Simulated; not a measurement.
**Cs2TaGa: what a guessed cell relaxes into**

Computed with an electronic-structure code (DFT PBE, scalar-relativistic, plane waves, PAW, unless a step's input says otherwise).

### Step 1. Starting point

Symmetry: P6/mmm, No. 191, hexagonal system. Conventional cell: a = 6.066 Å, b = 6.066 Å, c = 4.758 Å, α = 90.00°, β = 90.00°, γ = 120.00°. Cs (site symmetry -6m2) has 3 Cs at 3.50 Å and 3 Ga at 3.50 Å as nearest neighbours. Ta (site symmetry 6/mmm) is surrounded by 2 Ga at 2.38 Å. Around Ga (site symmetry 6/mmm) lie 2 Ta at 2.38 Å.

As a file:

```
Cs Ta Ga
1.0
     6.06646    0.00000    0.00000
    -3.03323    5.25371    0.00000
     0.00000    0.00000    4.75815
Cs Ta Ga
2 1 1
Direct
  0.33333 0.66667 0.00000
  0.66667 0.33333 0.00000
  0.00000 0.00000 0.50000
  0.00000 0.00000 0.00000
```

Recipe of the guess: random cell by space group and Wyckoff sites (P6/mmm, No. 191). Lengths come from tabulated atomic sizes and are only a guess.

### Step 2. A first look at the guess

Input file input.yaml:

```yaml
crystal:
  lattice:
    - [6.06645949, 0.0, 0.0]
    - [-3.03322975, 5.25370803, 0.0]
    - [0.0, 0.0, 4.75814733]
  atoms:
    - { symbol: Cs, position: [0.33333333, 0.66666667, 0.0] }
    - { symbol: Cs, position: [0.66666667, 0.33333333, 0.0] }
    - { symbol: Ta, position: [0.0, 0.0, 0.5] }
    - { symbol: Ga, position: [0.0, 0.0, 0.0] }
basis:
  ecutwfc: 420
kpoints:
  mp_grid: { grid: [3, 3, 4] }
hamiltonian:
  xc: pbe
scf:
  occupations: { method: gaussian, width: 0.1 }
  lower_state_search: "off"
output:
  forces: true
  stress: true
  eigenvalues: true
```

The run is started by

```console
$ dft run input.yaml --threads 1 --pin off --max-ram 2048MiB --backend cpu --events-out ev --progress --plain --runs-dir out
```

**Question.** How long does this run take on 1 thread of Arm Neoverse V2, shared host, and how much memory does it need?

About 3.5 s, with a peak of 0.4 GiB.
